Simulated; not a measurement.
# Ho2C: from a guess to a relaxed structure, part 2 of 3

Aim: relax a trial structure of Ho2C and see where it ends.

DFT PBE, scalar-relativistic, plane waves, PAW; 4f electrons in the core of a trivalent norm-conserving potential. Earlier steps stand in the parts before.

## Step 4: Coarse relaxation, continued

The end of the coarse run is made exact in the group found at a tolerance of 0.06 Å and reduced to its primitive cell.

Input file input.yaml:

```yaml
crystal:
  lattice:
    - [5.1940336047, 0.0, 0.0]
    - [-2.5970168024, 4.4981650498, 0.0]
    - [0.0, 0.0, 6.005066164]
  atoms:
    - { symbol: Ho, position: [0.3333333333, 0.6666666667, 0.0] }
    - { symbol: Ho, position: [0.6666666667, 0.3333333333, 0.0] }
    - { symbol: Ho, position: [0.3333333333, 0.6666666667, 0.5] }
    - { symbol: Ho, position: [0.6666666667, 0.3333333333, 0.5] }
    - { symbol: C, position: [0.0, 0.0, 0.1105497156] }
    - { symbol: C, position: [0.0, 0.0, 0.8894502844] }
basis:
  ecutwfc: 690
kpoints:
  mp_grid: { grid: [6, 6, 4] }
hamiltonian:
  xc: pbe
  pseudopotentials:
    kind: paw
    paw: { Ho: "pseudopotentials/pbe/nc/lanthanide_3plus/Ho.nc.paw" }
scf:
  occupations: { method: gaussian, width: 0.1 }
  lower_state_search: "off"
output:
  forces: true
  stress: true
  eigenvalues: true
relax:
  adjacent_minimum: "off"
  f_tol: 0.04
  max_steps: 70
  cell: { stress_tol: 0.4 }
```

The run is started by

```bash
dft run input.yaml --threads 1 --pin off --max-ram 2560MiB --backend cpu --events-out ev --progress --plain --runs-dir out
```

What it wrote:

```text
Warning: RAYON_NUM_THREADS=1 ignored (pool sized by the plan → 1); use --threads N
Ho: read from a norm-conserving record beside PAW files; such a site has no one-centre terms, and under a hybrid no exact exchange with its core (scaled_semilocal), whatever hamiltonian.pseudopotentials.frozen_core_exchange says
Engine: dft, aarch64-unknown-linux-gnu
Pseudopotentials: kind: paw
Pseudopotential: Ho, nc, valence charge 11, recommended cutoff 680.284656 eV (normal), <dir>
Pseudopotential: C, paw, valence charge 4, recommended cutoff 420 eV (normal), C.paw
Functional definition: PBE
  parameter kappa = 0.804
  parameter beta = 0.06672455060314922
  exchange = pbe_x(kappa = kappa, mu = beta*pi^2/3)
  correlation = pbe_c(beta = beta)
Crystal: 6 atoms, lattice volume = 140.300 Å³
Basis set: ecut = 690 eV, 5653 PW (Γ), exchange–correlation on 90×90×108 points (8 copies of the dense FFT grid, shifted against one another)
Bands: 32, of which v1, the nominal top of the filled ones, is band 26 counted from 1 (25 counted from 0)
Symmetry: 24 space group operations
Space group: P6/mmm (ITA 191), of the structure as read, at distance tolerance 5.2e-5 Å
k-points: 21 of 144
Non-local potential: Ho, projectors of the file, l = 0: 2, l = 1: 2, l = 2: 2, l = 3: 1
Non-local potential: C, projectors of the file, l = 0: 2, l = 1: 2, l = 2: 1
PAW form: soft (Blöchl's): semilocal exchange-correlation on the pseudo side does not see the compensation charge
PAW one-centre angular grid: C, 110 points (default); XC on 64 Gauss nodes
Initial density: superposition of atomic densities (chi_scale 0.1, normalization cell, long waves kept (reshape's long-wave potential 0.06 eV rms))
Initial wavefunctions: pseudopotential atomic-orbital guess
Functional: x = pbe(κ = 0.804, μ = 0.2195149727645171), c = pbe(β = 0.06672455060314922)
SCF iter   1: F=—  HF=-5301.068637 eV  |F-HF|=—  |Δ(HF+E_count)|=         —  Δρ=5.02e-2  dr2=8.95e0  ethr=3.10e-3  ⟨swp⟩=6.7  Hψ=3031  notcnv=0
preconditioner: auto → Kerker (q_TF=auto, 2.312 Å⁻¹)  [metal: Δε(μ)=0.005 eV  Ē_g=4.096 eV  σ=0.100 eV  W_gap=0.03  n_scr=22 (ndim 8)  ℏωp=14.0 eV  f_vac=0.000  D(μ)=6.57/eV (n_scr^D=58)]
SCF iter   2: F=—  HF=-5299.800575 eV  |F-HF|=—  |Δ(HF+E_count)|=    1.27e0  Δρ=2.56e-2  dr2=1.59e0  ethr=3.10e-3  ⟨swp⟩=3.4  Hψ=1212  notcnv=0  defer=15
SCF iter   3: F=—  HF=-5299.484589 eV  |F-HF|=—  |Δ(HF+E_count)|=   3.16e-1  Δρ=9.01e-3  dr2=2.84e-1  ethr=3.05e-3  ⟨swp⟩=2.0  Hψ=840  notcnv=0  defer=12
SCF iter   4: F=—  HF=-5299.427697 eV  |F-HF|=—  |Δ(HF+E_count)|=   5.69e-2  Δρ=3.35e-3  dr2=2.58e-2  ethr=5.46e-4  ⟨swp⟩=3.0  Hψ=1137  notcnv=0  defer=11
SCF iter   5: F=—  HF=-5299.426671 eV  |F-HF|=—  |Δ(HF+E_count)|=   1.03e-3  Δρ=1.14e-3  dr2=6.39e-3  ethr=4.96e-5  ⟨swp⟩=2.4  Hψ=1120  notcnv=0  defer=10
SCF iter   6: F=—  HF=-5299.427027 eV  |F-HF|=—  |Δ(HF+E_count)|=   3.56e-4  Δρ=4.39e-4  dr2=6.50e-4  ethr=1.23e-5  ⟨swp⟩=2.1  Hψ=861  notcnv=0  defer=10
SCF iter   7: F=—  HF=-5299.427276 eV  |F-HF|=—  |Δ(HF+E_count)|=   2.49e-4  Δρ=1.16e-4  dr2=3.98e-5  ethr=1.25e-6  ⟨swp⟩=2.2  Hψ=1090  notcnv=0  defer=10
SCF iter   8: F=—  HF=-5299.427268 eV  |F-HF|=—  |Δ(HF+E_count)|=   8.34e-6  Δρ=2.92e-5  dr2=2.70e-6  ethr=7.66e-8  ⟨swp⟩=2.1  Hψ=1009  notcnv=0  defer=10
SCF iter   9: F=-5299.427268 eV  HF=-5299.427268 eV  |F-HF|=6.81e-9  |Δ(HF+E_count)|=   5.28e-8  Δρ=4.27e-6  dr2=2.51e-8  ethr=1.92e-10  ⟨swp⟩=12.1  Hψ=4850  notcnv=0
SCF 1 converged in 9 iterations: F = -5299.427268 eV  dr2 = 2.51e-8
relax step   1: F+E_penalty+E_count = -5299.42726774 eV  Δ(F+E_penalty+E_count) = +0.000e0 eV  max|allowed force component| = 2.109e-1 eV/Å  Δτ_max = 0.0000 Å  P = +1.059 GPa  Ω = 140.300 Å³  (9 SCF iters, dr2 threshold 1.00e-7 eV, accepted)
Crystal: 6 atoms, lattice volume = 146.203 Å³
Basis set: ecut = 690 eV, 6039 PW (Γ), exchange–correlation on 90×90×108 points (8 copies of the dense FFT grid, shifted against one another)
Initial density: handed on by an earlier stage of this run
Initial wavefunctions: those handed on with the density
iter 1 solved again at ethr=1.23e-4 eV; its pass at ethr=3.10e-3 eV (dr2=6.38e-2 eV) is discarded
SCF iter   1: F=—  HF=-5299.458776 eV  |F-HF|=—  |Δ(HF+E_count)|=         —  Δρ=4.30e-3  dr2=6.43e-2  ethr=1.23e-4  ⟨swp⟩=1.2  Hψ=4088  notcnv=0
preconditioner: auto → Kerker (q_TF=auto, 2.296 Å⁻¹)  [metal: Δε(μ)=0.003 eV  Ē_g=3.267 eV  σ=0.100 eV  W_gap=0.02  n_scr=22 (ndim 8)  ℏωp=13.0 eV  f_vac=0.005  D(μ)=6.81/eV (n_scr^D=58)]
SCF iter   2: F=—  HF=-5299.448691 eV  |F-HF|=—  |Δ(HF+E_count)|=   1.01e-2  Δρ=1.66e-3  dr2=9.10e-3  ethr=1.23e-4  ⟨swp⟩=2.0  Hψ=787  notcnv=0
SCF iter   3: F=—  HF=-5299.446935 eV  |F-HF|=—  |Δ(HF+E_count)|=   1.76e-3  Δρ=7.47e-4  dr2=2.03e-3  ethr=1.75e-5  ⟨swp⟩=1.7  Hψ=750  notcnv=0
SCF iter   4: F=—  HF=-5299.446529 eV  |F-HF|=—  |Δ(HF+E_count)|=   4.06e-4  Δρ=2.22e-4  dr2=1.72e-4  ethr=3.91e-6  ⟨swp⟩=2.0  Hψ=971  notcnv=0
SCF iter   5: F=—  HF=-5299.446528 eV  |F-HF|=—  |Δ(HF+E_count)|=   5.61e-7  Δρ=9.80e-5  dr2=3.80e-5  ethr=3.32e-7  ⟨swp⟩=2.0  Hψ=1039  notcnv=0
SCF iter   6: F=—  HF=-5299.446535 eV  |F-HF|=—  |Δ(HF+E_count)|=   6.37e-6  Δρ=3.96e-5  dr2=7.73e-6  ethr=7.30e-8  ⟨swp⟩=2.1  Hψ=900  notcnv=0
SCF iter   7: F=-5299.446537 eV  HF=-5299.446537 eV  |F-HF|=8.25e-8  |Δ(HF+E_count)|=   2.63e-6  Δρ=1.59e-5  dr2=4.36e-7  ethr=1.15e-9  ⟨swp⟩=8.7  Hψ=4300  notcnv=0
SCF 2 converged in 7 iterations: F = -5299.446537 eV  dr2 = 4.36e-7
relax step   2: F+E_penalty+E_count = -5299.44653716 eV  Δ(F+E_penalty+E_count) = -1.927e-2 eV  max|allowed force component| = 2.367e-1 eV/Å  Δτ_max = 0.0157 Å  P = -0.224 GPa  Ω = 146.203 Å³  energy of the carried Pulay correction = -2.834e-4 eV  (7 SCF iters, dr2 threshold 6.00e-7 eV, accepted)
Crystal: 6 atoms, lattice volume = 146.187 Å³
iter 1 solved again at ethr=6.91e-6 eV; its pass at ethr=3.10e-3 eV (dr2=3.59e-3 eV) is discarded
SCF iter   1: F=—  HF=-5299.450984 eV  |F-HF|=—  |Δ(HF+E_count)|=         —  Δρ=1.08e-3  dr2=3.56e-3  ethr=6.91e-6  ⟨swp⟩=2.0  Hψ=4315  notcnv=0
preconditioner: auto → Kerker (q_TF=auto, 2.297 Å⁻¹)  [metal: Δε(μ)=0.018 eV  Ē_g=3.235 eV  σ=0.100 eV  W_gap=0.10  n_scr=22 (ndim 8)  ℏωp=13.0 eV  f_vac=0.003  D(μ)=7.47/eV (n_scr^D=70)]
SCF iter   2: F=—  HF=-5299.450397 eV  |F-HF|=—  |Δ(HF+E_count)|=   5.88e-4  Δρ=5.49e-4  dr2=7.51e-4  ethr=6.85e-6  ⟨swp⟩=1.1  Hψ=681  notcnv=0
SCF iter   3: F=—  HF=-5299.450236 eV  |F-HF|=—  |Δ(HF+E_count)|=   1.61e-4  Δρ=1.11e-4  dr2=3.39e-5  ethr=1.44e-6  ⟨swp⟩=2.2  Hψ=946  notcnv=0
SCF iter   4: F=—  HF=-5299.450213 eV  |F-HF|=—  |Δ(HF+E_count)|=   2.29e-5  Δρ=4.36e-5  dr2=6.16e-6  ethr=6.52e-8  ⟨swp⟩=2.1  Hψ=1137  notcnv=0
SCF iter   5: F=—  HF=-5299.450213 eV  |F-HF|=—  |Δ(HF+E_count)|=   2.28e-7  Δρ=1.54e-5  dr2=8.68e-7  ethr=1.18e-8  ⟨swp⟩=2.1  Hψ=957  notcnv=0
SCF iter   6: F=-5299.450213 eV  HF=-5299.450213 eV  |F-HF|=3.48e-8  |Δ(HF+E_count)|=   1.37e-8  Δρ=6.64e-6  dr2=1.94e-7  ethr=1.15e-9  ⟨swp⟩=8.6  Hψ=3531  notcnv=0
SCF 3 converged in 6 iterations: F = -5299.450213 eV  dr2 = 1.94e-7
relax step   3: F+E_penalty+E_count = -5299.45021298 eV  Δ(F+E_penalty+E_count) = -3.676e-3 eV  max|allowed force component| = 5.974e-2 eV/Å  Δτ_max = 0.0012 Å  P = +0.003 GPa  Ω = 146.187 Å³  energy of the carried Pulay correction = -2.827e-4 eV  (6 SCF iters, dr2 threshold 6.00e-7 eV, accepted)
Crystal: 6 atoms, lattice volume = 146.749 Å³
Basis set: ecut = 690 eV, 6051 PW (Γ), exchange–correlation on 90×90×108 points (8 copies of the dense FFT grid, shifted against one another)
iter 1 solved again at ethr=2.22e-6 eV; its pass at ethr=3.10e-3 eV (dr2=1.15e-3 eV) is discarded
SCF iter   1: F=—  HF=-5299.450844 eV  |F-HF|=—  |Δ(HF+E_count)|=         —  Δρ=5.56e-4  dr2=1.36e-3  ethr=2.22e-6  ⟨swp⟩=3.0  Hψ=4105  notcnv=0
preconditioner: auto → Kerker (q_TF=auto, 2.295 Å⁻¹)  [metal: Δε(μ)=0.019 eV  Ē_g=3.229 eV  σ=0.100 eV  W_gap=0.10  n_scr=22 (ndim 8)  ℏωp=13.0 eV  f_vac=0.004  D(μ)=7.69/eV (n_scr^D=70)]
SCF iter   2: F=—  HF=-5299.450661 eV  |F-HF|=—  |Δ(HF+E_count)|=   1.82e-4  Δρ=2.30e-4  dr2=1.31e-4  ethr=2.22e-6  ⟨swp⟩=1.6  Hψ=696  notcnv=0
SCF iter   3: F=—  HF=-5299.450621 eV  |F-HF|=—  |Δ(HF+E_count)|=   3.97e-5  Δρ=7.31e-5  dr2=9.98e-6  ethr=2.52e-7  ⟨swp⟩=2.3  Hψ=1069  notcnv=0
SCF iter   4: F=—  HF=-5299.450621 eV  |F-HF|=—  |Δ(HF+E_count)|=   5.87e-7  Δρ=2.17e-5  dr2=1.28e-6  ethr=1.92e-8  ⟨swp⟩=2.6  Hψ=1146  notcnv=0
SCF iter   5: F=-5299.450621 eV  HF=-5299.450621 eV  |F-HF|=3.16e-8  |Δ(HF+E_count)|=   4.61e-8  Δρ=8.04e-6  dr2=1.40e-7  ethr=4.29e-10  ⟨swp⟩=9.1  Hψ=3717  notcnv=0
SCF 4 converged in 5 iterations: F = -5299.450621 eV  dr2 = 1.40e-7
relax step   4: F+E_penalty+E_count = -5299.45062082 eV  Δ(F+E_penalty+E_count) = -4.078e-4 eV  max|allowed force component| = 2.434e-2 eV/Å  Δτ_max = 0.0002 Å  P = -0.005 GPa  Ω = 146.749 Å³  energy of the carried Pulay correction = -3.091e-4 eV  (5 SCF iters, dr2 threshold 2.23e-7 eV, accepted)
Basis set: ecut = 690 eV, 6051 PW (Γ), exchange–correlation on 96×96×108 points (8 copies of the dense FFT grid, shifted against one another)
Initial wavefunctions: pseudopotential atomic-orbital guess (no wavefunctions were taken with the density)
iter 1 solved again at ethr=8.22e-7 eV; its pass at ethr=3.10e-3 eV (dr2=4.27e-4 eV) is discarded
SCF iter   1: F=—  HF=-5299.451171 eV  |F-HF|=—  |Δ(HF+E_count)|=         —  Δρ=3.72e-5  dr2=2.51e-7  ethr=8.22e-7  ⟨swp⟩=4.2  Hψ=5400  notcnv=0
eigensolver tolerance schedule: the retry pair's looser diagonalisation over-reported the residual by 1700.51 of it (diagonalisation noise at 0.82 of the residual, at the tolerance the schedule requests for it); recorded, not acted on — ethr = c·dr2/N_el stays at c = 1.0e-1
preconditioner: auto → Kerker (q_TF=auto, 2.295 Å⁻¹)  [metal: Δε(μ)=0.021 eV  Ē_g=3.225 eV  σ=0.100 eV  W_gap=0.12  n_scr=22 (ndim 8)  ℏωp=13.0 eV  f_vac=0.003  D(μ)=7.63/eV (n_scr^D=70)]
SCF iter   2: F=—  HF=-5299.451148 eV  |F-HF|=—  |Δ(HF+E_count)|=   2.29e-5  Δρ=2.03e-5  dr2=1.01e-7  ethr=4.83e-10  ⟨swp⟩=4.6  Hψ=2049  notcnv=0
SCF iter   3: F=—  HF=-5299.451148 eV  |F-HF|=—  |Δ(HF+E_count)|=   2.38e-7  Δρ=2.73e-6  dr2=2.58e-8  ethr=1.94e-10  ⟨swp⟩=3.0  Hψ=1334  notcnv=0
SCF iter   4: F=—  HF=-5299.451148 eV  |F-HF|=—  |Δ(HF+E_count)|=   3.86e-9  Δρ=1.94e-6  dr2=4.07e-9  ethr=4.96e-11  ⟨swp⟩=2.0  Hψ=758  notcnv=0
SCF iter   5: F=-5299.451148 eV  HF=-5299.451148 eV  |F-HF|=4.98e-10  |Δ(HF+E_count)|=   3.59e-9  Δρ=5.64e-7  dr2=8.01e-10  ethr=7.38e-12  ⟨swp⟩=8.0  Hψ=3212  notcnv=0
SCF 5 converged in 5 iterations: F = -5299.451148 eV  dr2 = 8.01e-10
relax step   5: F+E_penalty+E_count = -5299.45114790 eV  Δ(F+E_penalty+E_count) = -5.271e-4 eV  max|allowed force component| = 2.423e-2 eV/Å  Δτ_max = 0.0000 Å  P = +0.006 GPa  Ω = 146.749 Å³  stress off target by 8.43e-3 GPa  SCF on the basis re-selected at this cell (its energy is not comparable with the rows above)  (5 SCF iters)
basis re-selected at this cell: Δ(F+E_penalty+E_count) = -5.271e-4 eV, ΔP = +0.012 GPa vs the last step (what re-selecting the basis moved, of the pressure what is left beyond the Pulay correction that the steps carried, after the strain that the cell walked since its last selection, with what the two solves' SCF thresholds leave and, on support functions, any second-order correction that the steps lacked; it is no measure of the basis error at this ecutwfc). The dense FFT grid was sized anew with the basis: this SCF ran on 48×48×54 points, the steps before it on 45×45×54, so part of this shift can come from that change (see relax.cell in the input reference). This SCF's stress stands 8.43e-3 GPa from its target on what of the cell is left free (relax.cell.stress_tol is 4.00e-1 GPa) and its largest allowed force component is 2.42e-2 eV/Å (relax.f_tol is 4.00e-2 eV/Å): within both
SCF converged after 5 iterations
Free energy (F): -5299.451148 eV
Harris-Foulkes:  -5299.451148 eV  (|F-HF|=4.98e-10)
Internal energy: -5299.413009 eV  (E = F + TS)
E sigma→0 (E₀):  -5299.432079 eV
Entropy (-TS):   -0.038139 eV (-6.356 meV/atom)
Fermi energy:    9.310301 eV
--- Per-component energies (eV) ---
  E_band       = -566.565713
  E_kinetic    = 1354.180748
  E_local      = -2777.658149  (includes V_loc(G=0)·N_el)
  E_nonlocal   = 112.921752
  E_hartree    = 842.913230
  E_xc         = -1299.344988
  E_vxc        = -930.608237  (∫ρ·V_xc dr)
  E_paw        = -196.822040  (= ΣΔE_a)
  E_vpaw       = -11.228121  (= ΣTr[D̂ρ^β])
  E_aug_tail   = 0.000001  (compensation charges beyond the density's cutoff)
  E_ewald      = -3335.603564
  E_smearing   = -0.038139  (= −TS)
  E_closure    = 0.000000  (closes the sum)
  Σ components = -5299.451148   (vs F -5299.451148, Δ=0.00e0)
--- Forces (eV/Å), atoms counted from 1 ---
  atom   1  Ho     0.00000000    -0.00000000    -0.00000000
  atom   2  Ho    -0.00000000     0.00000000     0.00000000
  atom   3  Ho     0.00000000    -0.00000000     0.00000000
  atom   4  Ho    -0.00000000     0.00000000    -0.00000000
  atom   5  C      0.00000000     0.00000000    -0.02422795
  atom   6  C     -0.00000000    -0.00000000     0.02422795
  max |Σ_I F_I| component: 9.25e-18 eV/Å
--- Stress (GPa, compression-positive) ---
        0.008427       0.000000      -0.000000
        0.000000       0.008427      -0.000000
       -0.000000      -0.000000       0.002095
  P = ⅓ Tr σ = 0.0063 GPa (0.063 kbar)
--- Band table (eV; the first three rows and the last of 21) ---
  k-point 0: bands = ["-40.2518", "-40.1050", "-40.1030", "-39.9585", "-15.5689", "-15.5342", "-15.5342", "-15.3452", "-15.3452", "-15.3009", "-14.7328", "-14.7328", "-14.5694", "-14.5694", "-14.3592", "-14.1863", "-5.0646", "4.0220", "4.6191", "5.1305", "5.1305", "8.1642", "8.2175", "8.2175", "8.4386", "9.2010", "9.4249", "10.0903", "10.0903", "10.3351", "10.3351", "10.7533"]
  k-point 1: bands = ["-40.2435", "-40.1135", "-40.0954", "-39.9664", "-15.5158", "-15.5158", "-15.4072", "-15.3645", "-15.3645", "-15.1507", "-14.7206", "-14.7206", "-14.5821", "-14.5821", "-14.5512", "-14.3613", "-5.0616", "3.7310", "5.1395", "5.1395", "5.2635", "8.0021", "8.5529", "8.5529", "8.6298", "9.5129", "9.8014", "9.8014", "9.9874", "10.1628", "10.1628", "11.3742"]
  k-point 2: bands = ["-40.2341", "-40.1232", "-40.0867", "-39.9753", "-15.4908", "-15.4908", "-15.3903", "-15.3903", "-15.0404", "-14.9481", "-14.8140", "-14.7224", "-14.7056", "-14.7056", "-14.5977", "-14.5977", "-5.0587", "3.5759", "5.1486", "5.1486", "5.9666", "7.3957", "9.1458", "9.3888", "9.3888", "9.4366", "9.4366", "9.6334", "9.6334", "10.2852", "10.3633", "11.7835"]
  k-point 20: bands = ["-40.1609", "-40.1609", "-40.0498", "-40.0498", "-15.6025", "-15.4894", "-15.1079", "-15.1079", "-15.0067", "-15.0067", "-14.9223", "-14.9223", "-14.8344", "-14.8344", "-14.5879", "-14.4853", "-4.9653", "3.7423", "5.0800", "5.0800", "6.6116", "7.9208", "7.9208", "8.9232", "9.0847", "9.0847", "9.1208", "9.8440", "10.3152", "10.3152", "10.3967", "10.4642"]
--- Relaxed structure (4 steps of the walk, 4 accepted, 1 SCFs on fresh bases) ---
  F+E_penalty+E_count = -5299.45114790 eV   max|allowed force component| = 2.423e-2 eV/Å   (the final SCF, on the basis selected at the relaxed cell)
  cell:  # Å, volume = 146.7490 Å³
    - [5.272586224878042, 2.930408454489508e-11, 0.0]
    - [-2.636293112464399, 4.566193614373623, 0.0]
    - [0.0, 0.0, 6.095329139572479]
  atoms:
    - { symbol: Ho, position: [0.33333333333333326, 0.6666666666666665, 0.0] }
    - { symbol: Ho, position: [0.6666666666666665, 0.3333333333333332, 0.0] }
    - { symbol: Ho, position: [0.33333333333333326, 0.6666666666666665, 0.5] }
    - { symbol: Ho, position: [0.6666666666666665, 0.3333333333333332, 0.5] }
    - { symbol: C, position: [-4.486674208093914e-35, -1.4123301042680009e-34, 0.10816712999990231] }
    - { symbol: C, position: [7.931310215891657e-35, 1.4420633696188614e-34, 0.8918328700000977] }
```

It took 47 s on 1 thread of Arm Neoverse V2, shared host; peak memory 0.5 GiB.

Step by step:

| step | E - E(step 1) (eV/cell) | largest force component (eV/Å) | pressure (GPa) | volume (Å³) |
| --- | --- | --- | --- | --- |
| 1 | 0.0000 | 0.2109 | 1.06 | 140.30 |
| 2 | -0.0193 | 0.2367 | -0.22 | 146.20 |
| 3 | -0.0229 | 0.0597 | 0.00 | 146.19 |
| 4 | -0.0234 | 0.0243 | -0.01 | 146.75 |
| 5 | -0.0239 | 0.0242 | 0.01 | 146.75 |

Step 1 is the start. Step 5 repeats the geometry before it on a plane-wave basis chosen anew for that cell, so its energy need not be comparable with the rows above.

|  | before | after | change |
| --- | --- | --- | --- |
| a (Å) | 5.194 | 5.273 | +1.5 % |
| b (Å) | 5.194 | 5.273 | +1.5 % |
| c (Å) | 6.005 | 6.095 | +1.5 % |
| volume (Å³/atom) | 23.38 | 24.46 | +4.6 % |
| shortest distance (Å) | 1.328 | 1.319 | -0.7 % |
| space group (0.01 Å) | P6/mmm | P6/mmm | same |

The run keeps the 24 symmetry operations of the start, so it could not have lowered the symmetry.

(Continued in part 3 of 3.)
